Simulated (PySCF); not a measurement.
# MnN₄H₁₂ (+2): ligand-field states, part 2 of 3

PySCF 2.14.0. Atoms count from 0. The steps go on from the part before.

### Step 5. Ligand-field states: state-averaged CASSCF (angle to the S4 axis at 60°)

What the job is given:

```
{"job": {"kind": "lf", "basis": {"metal": "x2c-TZVPall", "ligand": "x2c-SVPall"}, "nevpt": true, "reuse": true}, "charge": 2, "metal": "Mn", "open_shell": "d5"}
Mn     0.000000     0.000000     0.000000
N      1.310477     1.310477     1.070000
H      1.216335     1.216335     2.081274
H      2.293169     1.139022     0.857116
H      1.139022     2.293169     0.857116
N     -1.310477    -1.310477     1.070000
H     -1.216335    -1.216335     2.081274
H     -2.293169    -1.139022     0.857116
H     -1.139022    -2.293169     0.857116
N     -1.310477     1.310477    -1.070000
H     -1.216335     1.216335    -2.081274
H     -2.293169     1.139022    -0.857116
H     -1.139022     2.293169    -0.857116
N      1.310477    -1.310477    -1.070000
H      1.216335    -1.216335    -2.081274
H      2.293169    -1.139022    -0.857116
H      1.139022    -2.293169    -0.857116
```

With the program's defaults for keys left out, this is: state-averaged CASSCF of the metal d shell, SC-NEVPT2 on the averaged canonical orbitals, state-interaction spin-orbit coupling.

Standard output:

```text
basis functions 164, electrons 63, active (5e, 5o)
start from the orbitals of the previous structure
stage 1: DIIS on the effective Fock matrix, level shift 0.30
cycle   1  E = -1377.3382904383  dE = -1.377e+03  max|g| = 2.544e+00
cycle   2  E = -1381.1514078112  dE = -3.813e+00  max|g| = 5.429e-01
cycle   3  E = -1381.4633565315  dE = -3.119e-01  max|g| = 1.481e-01
cycle   4  E = -1381.5011405079  dE = -3.778e-02  max|g| = 8.109e-02
cycle   5  E = -1381.5126332796  dE = -1.149e-02  max|g| = 2.604e-02
cycle   6  E = -1381.5142751440  dE = -1.642e-03  max|g| = 1.861e-02
cycle   7  E = -1381.5151451897  dE = -8.700e-04  max|g| = 9.286e-03
cycle   8  E = -1381.5152690859  dE = -1.239e-04  max|g| = 5.022e-03
cycle   9  E = -1381.5152997571  dE = -3.067e-05  max|g| = 2.489e-03
cycle  10  E = -1381.5153080834  dE = -8.326e-06  max|g| = 1.258e-03
cycle  11  E = -1381.5153096069  dE = -1.523e-06  max|g| = 6.132e-04
cycle  12  E = -1381.5153101308  dE = -5.239e-07  max|g| = 2.855e-04
cycle  13  E = -1381.5153102589  dE = -1.281e-07  max|g| = 1.677e-04
cycle  14  E = -1381.5153102901  dE = -3.121e-08  max|g| = 7.267e-05
cycle  15  E = -1381.5153102953  dE = -5.251e-09  max|g| = 3.974e-05
cycle  16  E = -1381.5153102977  dE = -2.361e-09  max|g| = 2.632e-05
cycle  17  E = -1381.5153102984  dE = -7.001e-10  max|g| = 1.715e-05
cycle  18  E = -1381.5153102986  dE = -2.535e-10  max|g| = 1.289e-05
cycle  19  E = -1381.5153102988  dE = -1.280e-10  max|g| = 9.355e-06
converged average energy = -1381.5153102988

 mult deg   label        CASSCF/cm-1   NEVPT2/cm-1
   6   1   6A1                 0.0           0.0
   4   1   4A2             26218.3       22154.0
   4   2   4E              28128.3       24639.3
   4   1   4B2             28499.9       25280.3
   4   2   4E              29038.4       26159.8
   4   1   4A1             29649.3       27087.8
   4   1   4A1             29903.9       27256.5
   4   1   4B1             29960.0       27321.4
   4   1   4B2             35272.4       30309.5
   4   2   4E              35095.4       30827.6
   4   1   4A1             37194.1       32717.9
   4   1   4B1             37318.1       32769.3
   4   2   4E              37054.6       32925.3
   2   2   2E              38487.9       33325.9
   4   1   4A2             37637.2       34458.9
   2   1   2B1             39781.7       35419.9
   2   1   2A2             39680.6       35511.0
   2   1   2B2             40006.1       35675.9
   2   1   2B2             40778.4       36757.0
   2   1   2A1             41425.2       37711.7
   2   2   2E              41312.9       37836.1
   2   2   2E              41609.9       38237.0
   2   1   2B1             42197.7       39127.8
   2   2   2E              44850.9       39163.4
   2   1   2A1             42350.5       39473.2
   2   1   2B2             45527.3       40007.4
   2   1   2A1             46476.5       40521.7
   2   1   2A2             47756.8       41677.7
   2   1   2B1             47436.0       41782.6
   2   2   2E              48563.3       42770.1
   4   1   4A2             50059.7       44069.2
   2   1   2B2             49757.7       44103.3
   4   2   4E              50113.6       44124.2
   4   1   4B1             50337.1       44206.1
   2   2   2E              50153.4       44480.5
   4   2   4E              50503.2       44642.3
   2   1   2B1             50238.0       44910.0
   2   1   2A2             51454.3       46139.1
   2   1   2A1             52413.6       46624.1
   2   1   2A1             53016.1       46892.2
   4   1   4B2             52239.5       46982.8
   2   2   2E              52249.3       47158.7
   2   1   2B1             52772.2       47378.4
   2   2   2E              53695.6       48104.3
   2   2   2E              52934.5       48241.1
   2   1   2B1             53961.5       48247.7
   2   1   2A2             53322.2       48349.1
   2   2   2E              54590.5       49194.6
   2   1   2B2             55278.7       49794.6
   2   1   2B2             56755.6       49888.9
   2   2   2E              56637.5       50557.7
   2   1   2A2             55909.1       50920.1
   2   1   2A1             56165.0       51174.1
   2   1   2B2             55509.8       51245.2
   2   1   2A2             58953.7       52337.9
   2   2   2E              58640.5       52372.4
   2   2   2E              58053.5       52506.7
   2   1   2B1             58863.6       52562.5
   2   1   2A1             63166.1       54459.5
   2   1   2B1             70774.2       61377.9

spin-orbit levels / cm-1
      0.00  x2  6A1 1.00
      0.07  x2  6A1 1.00
      0.22  x2  6A1 1.00
  22145.23  x2  4A2 1.00
  22153.80  x2  4A2 1.00
  24615.98  x2  4E 1.00
  24621.00  x2  4E 0.99
  24633.89  x2  4E 0.99
  24651.52  x2  4E 0.99
  25279.16  x2  4B2 0.99
  25280.96  x2  4B2 0.99
  26129.78  x2  4E 1.00
  26148.95  x2  4E 1.00
  26167.45  x2  4E 1.00
  26187.51  x2  4E 1.00
  27085.74  x2  4A1 1.00
  27086.83  x2  4A1 1.00
  27254.24  x2  4A1 1.00
  27254.59  x2  4A1 1.00
  27318.72  x2  4B1 1.00
  27321.94  x2  4B1 1.00
  30185.05  x2  4B2 0.86 4E 0.14
  30225.80  x2  4B2 0.85 4E 0.15
  30566.53  x2  4E 1.00
  30812.33  x2  4E 0.84 4B2 0.15
  30936.98  x2  4E 0.94 4B2 0.04
  31136.91  x2  4E 0.90 4B2 0.09
  32456.30  x2  4E 0.61 4B1 0.37
  32646.61  x2  4A1 0.67 4E 0.31
  32649.81  x2  4A1 0.42 4B1 0.35 4E 0.22
```

It took 11 s on 1 thread of Intel Xeon Platinum 8488C, shared host; peak memory 0.37 GiB.

In short:

| quantity | value |
| --- | --- |
| spin-orbit constant ζ | 300 cm⁻¹ |

Powder susceptibility:

| T (K) | χT (cm³ K/mol) | μ(eff) |
| --- | --- | --- |
| 2 | 4.385 | 5.92 |
| 20 | 4.386 | 5.92 |
| 100 | 4.386 | 5.92 |
| 300 | 4.386 | 5.92 |

### Step 6. Ligand-field states: state-averaged CASSCF (angle to the S4 axis at 65°)

What the job is given:

```
{"job": {"kind": "lf", "basis": {"metal": "x2c-TZVPall", "ligand": "x2c-SVPall"}, "nevpt": true, "reuse": true}, "charge": 2, "metal": "Mn", "open_shell": "d5"}
Mn     0.000000     0.000000     0.000000
N      1.371433     1.371433     0.904403
H      1.339972     1.339972     1.923432
H      2.339461     1.185314     0.642334
H      1.185314     2.339461     0.642334
N     -1.371433    -1.371433     0.904403
H     -1.339972    -1.339972     1.923432
H     -2.339461    -1.185314     0.642334
H     -1.185314    -2.339461     0.642334
N     -1.371433     1.371433    -0.904403
H     -1.339972     1.339972    -1.923432
H     -2.339461     1.185314    -0.642334
H     -1.185314     2.339461    -0.642334
N      1.371433    -1.371433    -0.904403
H      1.339972    -1.339972    -1.923432
H      2.339461    -1.185314    -0.642334
H      1.185314    -2.339461    -0.642334
```

Method: state-averaged CASSCF of the metal d shell, SC-NEVPT2 on the averaged canonical orbitals, state-interaction spin-orbit coupling.

Standard output:

```text
basis functions 164, electrons 63, active (5e, 5o)
start from the orbitals of the previous structure
stage 1: DIIS on the effective Fock matrix, level shift 0.30
cycle   1  E = -1380.2464456748  dE = -1.380e+03  max|g| = 1.415e+00
cycle   2  E = -1381.4063483911  dE = -1.160e+00  max|g| = 3.142e-01
cycle   3  E = -1381.4969560324  dE = -9.061e-02  max|g| = 7.914e-02
cycle   4  E = -1381.5079791654  dE = -1.102e-02  max|g| = 3.185e-02
cycle   5  E = -1381.5105347301  dE = -2.556e-03  max|g| = 1.431e-02
cycle   6  E = -1381.5108738522  dE = -3.391e-04  max|g| = 7.837e-03
cycle   7  E = -1381.5110603349  dE = -1.865e-04  max|g| = 4.253e-03
cycle   8  E = -1381.5110862083  dE = -2.587e-05  max|g| = 2.277e-03
cycle   9  E = -1381.5110937841  dE = -7.576e-06  max|g| = 1.157e-03
cycle  10  E = -1381.5110958880  dE = -2.104e-06  max|g| = 5.866e-04
cycle  11  E = -1381.5110963116  dE = -4.236e-07  max|g| = 2.788e-04
cycle  12  E = -1381.5110964136  dE = -1.020e-07  max|g| = 1.478e-04
cycle  13  E = -1381.5110964390  dE = -2.540e-08  max|g| = 8.391e-05
cycle  14  E = -1381.5110964486  dE = -9.601e-09  max|g| = 4.201e-05
cycle  15  E = -1381.5110964511  dE = -2.544e-09  max|g| = 2.651e-05
cycle  16  E = -1381.5110964520  dE = -8.347e-10  max|g| = 1.420e-05
cycle  17  E = -1381.5110964522  dE = -2.010e-10  max|g| = 1.068e-05
cycle  18  E = -1381.5110964523  dE = -6.844e-11  max|g| = 7.629e-06
converged average energy = -1381.5110964523

 mult deg   label        CASSCF/cm-1   NEVPT2/cm-1
   6   1   6A1                 0.0           0.0
   4   1   4A2             24711.2       20235.7
   4   1   4B2             27563.0       23749.1
   4   2   4E              27777.4       24187.3
   4   2   4E              29048.6       25987.8
   4   1   4A1             29652.4       27099.7
   4   1   4A1             29837.9       27179.8
   4   1   4B1             29918.9       27277.9
   4   1   4B2             34658.8       29740.2
   4   2   4E              34157.2       30020.2
   2   2   2E              37746.6       32354.1
   4   1   4A1             37084.4       32641.6
   4   1   4B1             37276.5       32695.2
   4   2   4E              37616.5       33350.1
   2   1   2A2             38314.0       33649.9
   2   1   2B1             38676.6       33781.3
   2   1   2B2             39608.8       35137.1
   4   1   4A2             38837.6       35909.6
   2   1   2A1             40545.5       36186.0
   2   1   2B2             40770.3       36710.8
   2   2   2E              40962.5       37175.0
   2   2   2E              43577.7       37422.5
   2   2   2E              41670.2       38375.0
   2   1   2B1             41814.8       38525.6
   2   1   2A1             42289.8       39381.7
   2   1   2A2             46386.7       39887.0
   2   1   2A1             45825.4       40087.0
   2   1   2B2             45806.6       40204.0
   2   1   2B1             46125.2       40607.5
   2   2   2E              47739.9       41788.1
   2   2   2E              49501.8       43512.4
   2   1   2B2             49282.7       43562.4
   4   2   4E              50164.7       44139.1
   4   1   4B1             50306.9       44184.5
   4   1   4A2             50424.0       44613.5
   2   1   2A1             51988.0       45664.6
   4   2   4E              51290.0       45750.0
   2   1   2B1             51273.5       45841.1
   2   1   2A2             51217.2       45932.0
   2   1   2A1             52441.3       46395.4
   2   2   2E              51800.1       46875.5
   2   1   2B1             53016.4       47792.8
   2   1   2B1             54019.6       48058.1
   2   2   2E              53246.4       48081.3
   2   2   2E              54208.5       48640.1
   2   1   2A2             53778.8       48652.6
   2   1   2B2             55841.6       48979.7
   4   1   4B2             53789.1       49011.4
   2   1   2B2             53703.8       49102.0
   2   2   2E              54610.5       49621.4
   2   2   2E              57209.2       51041.7
   2   1   2B2             57263.1       52025.1
   2   1   2A2             57018.6       52407.4
   2   1   2A1             57292.4       52434.4
   2   2   2E              58381.6       53078.4
   2   1   2A2             59698.4       53332.8
   2   1   2A1             62332.1       53671.0
   2   2   2E              59545.7       53685.4
   2   1   2B1             59606.1       53772.3
   2   1   2B1             70736.2       61273.8

spin-orbit levels / cm-1
      0.00  x2  6A1 1.00
      0.22  x2  6A1 1.00
      0.66  x2  6A1 1.00
  20228.41  x2  4A2 1.00
  20236.78  x2  4A2 1.00
  23713.37  x2  4B2 0.93 4E 0.07
  23726.78  x2  4B2 0.96 4E 0.04
  24169.33  x2  4E 1.00
  24196.49  x2  4E 1.00
  24200.24  x2  4E 0.96 4B2 0.04
  24218.27  x2  4E 0.93 4B2 0.07
  25938.04  x2  4E 1.00
  25961.08  x2  4E 1.00
  25993.26  x2  4E 1.00
  26036.94  x2  4E 1.00
  27097.16  x2  4A1 1.00
  27099.90  x2  4A1 0.99
  27175.00  x2  4A1 0.99
  27179.10  x2  4A1 1.00
  27274.22  x2  4B1 1.00
  27278.87  x2  4B1 1.00
  29606.31  x2  4B2 0.79 4E 0.20
  29631.67  x2  4B2 0.71 4E 0.28
  29764.00  x2  4E 1.00
  30037.41  x2  4E 0.71 4B2 0.29
  30140.10  x2  4E 0.93 4B2 0.06
  30345.36  x2  4E 0.86 4B2 0.14
  32241.81  x2  2E 0.98
  32433.04  x2  2E 0.86 4A1 0.09
  32559.33  x2  4B1 0.70 4E 0.20 2E 0.05
```

Wall time 10 s (1 thread of Intel Xeon Platinum 8488C, shared host); peak memory 0.37 GiB.

In short:

| quantity | value |
| --- | --- |
| spin-orbit constant ζ | 301 cm⁻¹ |

Powder susceptibility:

| T (K) | χT (cm³ K/mol) | μ(eff) |
| --- | --- | --- |
| 2 | 4.376 | 5.92 |
| 20 | 4.386 | 5.92 |
| 100 | 4.386 | 5.92 |
| 300 | 4.386 | 5.92 |

### Step 7. Ligand-field states: state-averaged CASSCF (angle to the S4 axis at 72°)

What the job is given:

```
{"job": {"kind": "lf", "basis": {"metal": "x2c-TZVPall", "ligand": "x2c-SVPall"}, "nevpt": true, "reuse": true}, "charge": 2, "metal": "Mn", "open_shell": "d5"}
Mn     0.000000     0.000000     0.000000
N      1.439147     1.439147     0.661296
H      1.495735     1.495735     1.678152
H      2.381678     1.227531     0.333800
H      1.227531     2.381678     0.333800
N     -1.439147    -1.439147     0.661296
H     -1.495735    -1.495735     1.678152
H     -2.381678    -1.227531     0.333800
H     -1.227531    -2.381678     0.333800
N     -1.439147     1.439147    -0.661296
H     -1.495735     1.495735    -1.678152
H     -2.381678     1.227531    -0.333800
H     -1.227531     2.381678    -0.333800
N      1.439147    -1.439147    -0.661296
H      1.495735    -1.495735    -1.678152
H      2.381678    -1.227531    -0.333800
H      1.227531    -2.381678    -0.333800
```

With the program's defaults for keys left out, this is: state-averaged CASSCF of the metal d shell, SC-NEVPT2 on the averaged canonical orbitals, state-interaction spin-orbit coupling.

Standard output:

```text
basis functions 164, electrons 63, active (5e, 5o)
start from the orbitals of the previous structure
stage 1: DIIS on the effective Fock matrix, level shift 0.30
cycle   1  E = -1379.1114154084  dE = -1.379e+03  max|g| = 2.024e+00
cycle   2  E = -1381.3055990150  dE = -2.194e+00  max|g| = 4.230e-01
cycle   3  E = -1381.4761763183  dE = -1.706e-01  max|g| = 1.017e-01
cycle   4  E = -1381.4959497962  dE = -1.977e-02  max|g| = 5.530e-02
cycle   5  E = -1381.5015673198  dE = -5.618e-03  max|g| = 1.884e-02
cycle   6  E = -1381.5023679630  dE = -8.006e-04  max|g| = 1.063e-02
cycle   7  E = -1381.5027471099  dE = -3.791e-04  max|g| = 5.733e-03
cycle   8  E = -1381.5028057609  dE = -5.865e-05  max|g| = 3.191e-03
cycle   9  E = -1381.5028228307  dE = -1.707e-05  max|g| = 1.638e-03
cycle  10  E = -1381.5028279106  dE = -5.080e-06  max|g| = 8.632e-04
cycle  11  E = -1381.5028288915  dE = -9.809e-07  max|g| = 5.245e-04
cycle  12  E = -1381.5028292010  dE = -3.095e-07  max|g| = 3.034e-04
cycle  13  E = -1381.5028293308  dE = -1.298e-07  max|g| = 1.548e-04
cycle  14  E = -1381.5028293633  dE = -3.257e-08  max|g| = 8.742e-05
cycle  15  E = -1381.5028293688  dE = -5.508e-09  max|g| = 4.727e-05
cycle  16  E = -1381.5028293704  dE = -1.591e-09  max|g| = 2.722e-05
cycle  17  E = -1381.5028293709  dE = -4.657e-10  max|g| = 1.687e-05
cycle  18  E = -1381.5028293712  dE = -2.988e-10  max|g| = 1.742e-05
cycle  19  E = -1381.5028293714  dE = -1.755e-10  max|g| = 1.339e-05
cycle  20  E = -1381.5028293715  dE = -9.936e-11  max|g| = 9.875e-06
converged average energy = -1381.5028293715

 mult deg   label        CASSCF/cm-1   NEVPT2/cm-1
   6   1   6A1                 0.0           0.0
   4   1   4A2             22455.2       17357.2
   4   2   4E              25394.5       20767.1
   4   1   4B2             25720.9       20793.1
   4   2   4E              29571.7       26714.6
   4   1   4A1             29760.5       27080.2
   4   1   4A1             29645.2       27103.9
   4   1   4B1             29807.1       27147.5
   4   2   4E              33349.3       29428.9
   4   1   4B2             34113.5       29456.3
   2   2   2E              36353.9       30728.8
   2   1   2A2             36188.2       30798.7
   2   1   2B1             36799.5       31173.1
   2   1   2B2             37775.4       32479.9
   4   1   4A1             36920.3       32510.4
   4   1   4B1             37150.8       32520.6
   2   2   2E              38762.5       33340.2
   2   1   2A1             38828.7       33395.5
   4   2   4E              38007.6       33500.1
   2   1   2B1             39357.1       34454.4
   2   2   2E              41249.3       35612.5
   2   1   2B2             41002.6       36892.2
   2   1   2A2             44134.3       36943.2
   2   2   2E              41848.8       37276.7
   4   1   4A2             40548.9       37818.3
   2   1   2A1             42069.0       38998.7
   2   1   2B1             44290.4       39308.4
   2   1   2A1             45013.6       39534.5
   2   1   2B2             46024.3       40254.1
   2   2   2E              46482.4       40441.1
   2   2   2E              47778.3       41839.3
   2   1   2A1             50377.5       42985.8
   2   1   2B2             48734.9       43223.7
   4   2   4E              50045.5       43893.6
   4   1   4B1             50259.1       44153.5
   2   2   2E              50746.6       45466.1
   2   1   2A2             50871.6       45572.4
   2   1   2B1             51540.6       45733.4
   4   1   4A2             51145.7       45744.9
   2   1   2A1             51708.0       45767.4
   2   1   2B2             51578.6       46812.7
   2   2   2E              53328.3       47752.5
   2   1   2B1             53288.7       47903.8
   2   1   2B2             55935.0       48359.9
   2   2   2E              54179.9       48563.5
   2   1   2A2             54434.7       49045.4
   4   2   4E              54087.2       49463.6
   2   1   2B1             56419.3       50936.8
   2   2   2E              57962.3       51380.8
   4   1   4B2             56318.0       52236.2
   2   2   2E              56944.4       52452.1
   2   1   2A1             61193.2       52900.1
   2   1   2A1             58585.0       53512.0
   2   1   2B2             58952.5       54466.5
   2   1   2A2             58767.6       54532.4
   2   2   2E              59203.8       54719.2
   2   1   2A2             60833.8       54985.1
   2   2   2E              61257.8       55777.1
   2   1   2B1             61273.1       56180.3
   2   1   2B1             70759.3       61402.1

spin-orbit levels / cm-1
      0.00  x2  6A1 1.00
      0.47  x2  6A1 1.00
      1.41  x2  6A1 1.00
  17353.09  x2  4A2 1.00
  17359.78  x2  4A2 1.00
  20604.87  x2  4E 0.50 4B2 0.49
  20641.26  x2  4E 0.57 4B2 0.43
  20708.21  x2  4E 1.00
  20814.42  x2  4E 0.99
  20902.86  x2  4B2 0.57 4E 0.43
  20981.62  x2  4B2 0.50 4E 0.50
  26674.65  x2  4E 0.99
  26687.55  x2  4E 0.99
  26710.75  x2  4E 0.99
  26752.86  x2  4E 1.00
  27063.95  x2  4A1 0.99
  27082.39  x2  4A1 0.99
  27100.04  x2  4A1 0.99
  27108.60  x2  4A1 1.00
  27140.13  x2  4B1 0.99
  27148.71  x2  4B1 0.99
  29205.43  x2  4E 1.00
  29244.14  x2  4E 0.70 4B2 0.29
  29275.76  x2  4B2 0.59 4E 0.40
  29544.26  x2  4E 0.86 4B2 0.13
  29553.38  x2  4B2 0.71 4E 0.29
  29747.77  x2  4E 0.72 4B2 0.27
  30662.86  x2  2E 0.98
  30771.59  x2  2E 0.89 2B1 0.10
  30801.71  x2  2A2 0.98
```

It took 11 s on 1 thread of Intel Xeon Platinum 8488C, shared host; peak memory 0.37 GiB.

From this job:

| quantity | value |
| --- | --- |
| spin-orbit constant ζ | 302 cm⁻¹ |

Powder susceptibility:

| T (K) | χT (cm³ K/mol) | μ(eff) |
| --- | --- | --- |
| 2 | 4.346 | 5.90 |
| 20 | 4.385 | 5.92 |
| 100 | 4.386 | 5.92 |
| 300 | 4.386 | 5.92 |

(Continued in part 3 of 3.)
